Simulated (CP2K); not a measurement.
**UBLYP-D3(BJ)/DZVP-MOLOPT-SR-GTH (core potential) run of C2HCl2Si (SMILES C#C[Si](Cl)Cl)**

Aim: the energy change on altering one bond length of C2HCl2Si at UBLYP-D3(BJ)/DZVP-MOLOPT-SR-GTH (core potential), from 2 runs. 

Program for the calculation: CP2K 2026.2.

### 1 The structure to begin with

C2HCl2Si: 6 atoms, total charge 0, spin state doublet. SMILES: `C#C[Si](Cl)Cl`. The shape is that of a PBE0-D4/def2-TZVP optimisation.

Bond lengths: C1–C2 1.208 Å, C2–Si3 1.804 Å, Si3–Cl4 2.043 Å, Si3–Cl5 2.043 Å, C1–H6 1.066 Å. Angles: C1–C2–Si3 172.9°, C2–Si3–Cl4 109.7°, C2–Si3–Cl5 109.7°, Cl4–Si3–Cl5 110.2°, C2–C1–H6 179.0°.

### 2 A single-point energy at UBLYP-D3(BJ)/DZVP-MOLOPT-SR-GTH (core potential)

File gas.inp:

```
&FORCE_EVAL
 METHOD QS
 &DFT
  BASIS_SET_FILE_NAME BASIS_MOLOPT
  POTENTIAL_FILE_NAME GTH_POTENTIALS
  MULTIPLICITY 2
  UKS T
  # Quickstep
  &QS
   METHOD GPW
   EPS_DEFAULT 1.0E-10
  &END QS
  &MGRID
   CUTOFF 400
   REL_CUTOFF 50
   NGRIDS 4
  &END MGRID
  &POISSON
   PERIODIC NONE
   POISSON_SOLVER MULTIPOLE
  &END POISSON
  # SCF settings
  &SCF
   SCF_GUESS ATOMIC
   EPS_SCF 1.0E-06
   MAX_SCF 40
   &OT
    MINIMIZER DIIS
    PRECONDITIONER FULL_SINGLE_INVERSE
   &END OT
   &OUTER_SCF
    EPS_SCF 1.0E-06
    MAX_SCF 10
   &END OUTER_SCF
  &END SCF
  &XC
   &XC_FUNCTIONAL BLYP
   &END XC_FUNCTIONAL
   &VDW_POTENTIAL
    POTENTIAL_TYPE PAIR_POTENTIAL
    &PAIR_POTENTIAL
     TYPE DFTD3(BJ)
     PARAMETER_FILE_NAME dftd3.dat
     REFERENCE_FUNCTIONAL BLYP
     R_CUTOFF 15
    &END PAIR_POTENTIAL
   &END VDW_POTENTIAL
  &END XC
  # extra output
  &PRINT
   &MOMENTS
    PERIODIC F
    REFERENCE COM
    MAX_MOMENT 1
   &END MOMENTS
   &MO_CUBES
    NLUMO 5
    NHOMO -1
    WRITE_CUBE F
   &END MO_CUBES
   &HIRSHFELD OFF
   &END HIRSHFELD
  &END PRINT
 &END DFT
 # structure
 &SUBSYS
  # box in angstrom
  &CELL
   ABC 10.9 9.8 10.9
   PERIODIC NONE
  &END CELL
  &COORD
   C      1.324500     0.483500     1.111500
   C      0.521500     0.095400     0.297200
   Si    -0.504400    -0.583800    -1.021800
   Cl    -1.914000    -1.830600    -0.226100
   Cl    -1.406000     0.937000    -2.046300
   H      2.020400     0.834500     1.839400
  &END COORD
  &TOPOLOGY
   &CENTER_COORDINATES
   &END CENTER_COORDINATES
  &END TOPOLOGY
  &KIND C
   BASIS_SET DZVP-MOLOPT-SR-GTH-q4
   POTENTIAL GTH-BLYP-q4
  &END KIND
  &KIND Si
   BASIS_SET DZVP-MOLOPT-SR-GTH-q4
   POTENTIAL GTH-BLYP-q4
  &END KIND
  &KIND Cl
   BASIS_SET DZVP-MOLOPT-SR-GTH-q7
   POTENTIAL GTH-BLYP-q7
  &END KIND
  &KIND H
   BASIS_SET DZVP-MOLOPT-SR-GTH-q1
   POTENTIAL GTH-BLYP-q1
  &END KIND
 &END SUBSYS
&END FORCE_EVAL
&GLOBAL
 PROJECT gas
 RUN_TYPE ENERGY
 PRINT_LEVEL MEDIUM
&END GLOBAL
```

Run with:

```console
$ OMP_NUM_THREADS=1 cp2k.psmp -i gas.inp -o gas.out
```

What it wrote:

```text
CP2K| version string:                                       CP2K version 2026.2
[...]
 GLOBAL| Method name                                                        CP2K
[...]
 GLOBAL| Run type                                                         ENERGY
[...]
 DFT| Spin unrestricted (spin-polarized) Kohn-Sham calculation               UKS
 DFT| Multiplicity                                                             2
[...]
 DFT| Charge                                                                   0
[...]
 FUNCTIONAL| BECKE88:
 FUNCTIONAL| LYP:
[...]
 QS| Method:                                                                 GPW
[...]
 QS| Density cutoff [a.u.]:                                                200.0
[...]
 QS| Relative density cutoff [a.u.]:                                        25.0
[...]
                             - Atoms:                                          6
[...]
                             - Spherical basis functions:                     70
[...]
 Number of electrons:                                                         14
[...]
     1 OT DIIS     0.80E-01    1.9     0.08159760       -43.1778686785 -4.32E+01
[...]
    14 OT DIIS     0.80E-01    2.1     0.00000064       -45.6778014845 -9.27E-10
  *** SCF run converged in    14 steps ***
[...]
  Overlap energy of the core charge distribution:               0.00001327142725
  Self energy of the core charge distribution:               -105.79798009721696
  Core Hamiltonian energy:                                     26.50896257412771
  Hartree energy:                                              44.27727414741923
  Exchange-correlation energy:                                -10.64947859364634
  Dispersion energy:                                           -0.01659278658290
  Total energy:                                               -45.67780148447202
[...]
                     Mulliken Population Analysis
 #  Atom  Element  Kind  Atomic population (alpha,beta) Net charge  Spin moment
       1     C        1         2.013741     1.917691     0.068568     0.096049
       2     C        1         2.022368     2.013459    -0.035827     0.008909
       3     Si       2         2.284927     1.565329     0.149744     0.719599
       4     Cl       3         3.596575     3.508942    -0.105517     0.087633
       5     Cl       3         3.596253     3.508378    -0.104631     0.087875
       6     H        4         0.486136     0.486201     0.027663    -0.000065
 # Total charge and spin       14.000000    13.000000    -0.000000     1.000000
[...]
  Dipole moment [Debye]
    X=  0.1482156E+01 Y=  0.2838135E+00 Z=  0.8315222E+00  Total=      1.7230105
[...]
 HOMO - LUMO gap [eV] :    3.540564
 ENERGY| Total FORCE_EVAL ( QS ) energy [hartree]            -45.677801484472020
[...]
```

It took 1.9 min on 1 thread of Arm Neoverse V2, shared host; peak memory 1.2 GiB.

### 3 The distorted shape, same level

File qs.inp:

```
&global
   project_name qs
   run_type ENERGY
   print_level MEDIUM
&end
&force_eval
   method QS
   &dft
      basis_set_file_name BASIS_MOLOPT
      potential_file_name GTH_POTENTIALS
      multiplicity 2
      spin_polarized T
      &qs
         method GPW
         eps_default 1.0E-10
      &end
      ! plane-wave cutoff in Ry
      &mgrid
         cutoff 400
         rel_cutoff 50
         ngrids 4
      &end
      &poisson
         periodic NONE
         poisson_solver MULTIPOLE
      &end
      ! SCF settings
      &scf
         scf_guess ATOMIC
         eps_scf 1.0E-06
         max_scf 40
         &ot
            minimizer DIIS
            preconditioner FULL_ALL
         &end
         &outer_scf
            eps_scf 1.0E-06
            max_scf 5
         &end
      &end
      &xc
         &xc_functional BLYP
         &end
         &vdw_potential
            potential_type PAIR_POTENTIAL
            &pair_potential
               type DFTD3(BJ)
               parameter_file_name dftd3.dat
               reference_functional BLYP
               r_cutoff 15
            &end
         &end
      &end
      &print
         &moments
            periodic F
            reference COM
            max_moment 1
         &end
         &mo_cubes
            nlumo 3
            nhomo -1
            write_cube F
         &end
         &hirshfeld OFF
         &end
      &end
   &end
   ! structure
   &subsys
      &cell
         abc 11.2 9.9 11.3
         periodic NONE
      &end
      &coord
         SCALED T
         C    0.62724902   0.60943763   0.62502699
         C    0.55555259   0.57023561   0.55296504
         Si   0.43647420   0.48104722   0.40122080
         Cl   0.31061705   0.35510783   0.47163673
         Cl   0.35597420   0.63466338   0.31055708
         H    0.68938295   0.64489217   0.68944292
      &end
      &kind C
         basis_set DZVP-MOLOPT-SR-GTH-q4
         potential GTH-BLYP-q4
      &end
      &kind Si
         basis_set DZVP-MOLOPT-SR-GTH-q4
         potential GTH-BLYP-q4
      &end
      &kind Cl
         basis_set DZVP-MOLOPT-SR-GTH-q7
         potential GTH-BLYP-q7
      &end
      &kind H
         basis_set DZVP-MOLOPT-SR-GTH-q1
         potential GTH-BLYP-q1
      &end
   &end
&end
```

Run with:

```console
$ OMP_NUM_THREADS=1 cp2k.psmp qs.inp > qs.out
```

What it wrote (excerpt; [...] marks lines left out):

```text
CP2K| version string:                                       CP2K version 2026.2
[...]
 GLOBAL| Method name                                                        CP2K
[...]
 GLOBAL| Run type                                                         ENERGY
[...]
 DFT| Spin unrestricted (spin-polarized) Kohn-Sham calculation               UKS
 DFT| Multiplicity                                                             2
[...]
 DFT| Charge                                                                   0
[...]
 FUNCTIONAL| BECKE88:
 FUNCTIONAL| LYP:
[...]
 QS| Method:                                                                 GPW
[...]
 QS| Density cutoff [a.u.]:                                                200.0
[...]
 QS| Relative density cutoff [a.u.]:                                        25.0
[...]
                             - Atoms:                                          6
[...]
                             - Spherical basis functions:                     70
[...]
 Number of electrons:                                                         14
[...]
     1 OT DIIS     0.15E+00    1.9     0.10847040       -43.1819651537 -4.32E+01
[...]
     3 OT DIIS     0.15E+00    2.0     0.00000089       -45.6233625687 -5.67E-09
  *** SCF run converged in     3 steps ***
[...]
  Overlap energy of the core charge distribution:               0.00001326761743
  Self energy of the core charge distribution:               -105.79798009721696
  Core Hamiltonian energy:                                     26.25850219620959
  Hartree energy:                                              44.48535449723754
  Exchange-correlation energy:                                -10.55390494333271
  Dispersion energy:                                           -0.01534748916675
  Total energy:                                               -45.62336256865186
[...]
                     Mulliken Population Analysis
 #  Atom  Element  Kind  Atomic population (alpha,beta) Net charge  Spin moment
       1     C        1         2.008396     1.993917    -0.002313     0.014479
       2     C        1         2.129320     1.966460    -0.095780     0.162860
       3     Si       2         2.197448     1.569401     0.233150     0.628047
[...]
  Dipole moment [Debye]
    X=  0.5558100E-02 Y= -0.4187415E+00 Z= -0.6425139E+00  Total=      0.7669416
[...]
 HOMO - LUMO gap [eV] :    1.880936
 ENERGY| Total FORCE_EVAL ( QS ) energy [hartree]            -45.623362568651856
[...]
```

Wall time 92 s (1 thread of Arm Neoverse V2, shared host); peak memory 1.2 GiB.

### 4 Summary of results

At UBLYP-D3(BJ)/DZVP-MOLOPT-SR-GTH (core potential):

| quantity | value |
| --- | --- |
| first shape: total energy | -45.67780 Eh |
| first shape: dipole moment | 1.72 D |
| first shape: HOMO energy (highest over α and β) | -5.22 eV |
| first shape: LUMO energy (lowest over α and β) | -3.58 eV |
| first shape: dispersion energy | -43.56 kJ/mol |
| first shape: ⟨S²⟩ | 0.753 |
| distorted shape: total energy | -45.62336 Eh |
| distorted shape: dipole moment | 0.77 D |
| distorted shape: HOMO energy (highest over α and β) | -5.86 eV |
| distorted shape: LUMO energy (lowest over α and β) | -4.41 eV |
| distorted shape: dispersion energy | -40.29 kJ/mol |
| distorted shape: ⟨S²⟩ | 0.754 |
| energy change with the C2–Si3 bond stretched from 1.804 to 2.345 Å | 1.481 eV |

In words: With the C2–Si3 bond stretched from 1.804 to 2.345 Å the energy rises by 1.48 eV (143 kJ/mol). The first shape isn't relaxed at this level, so the change isn't measured from a minimum.
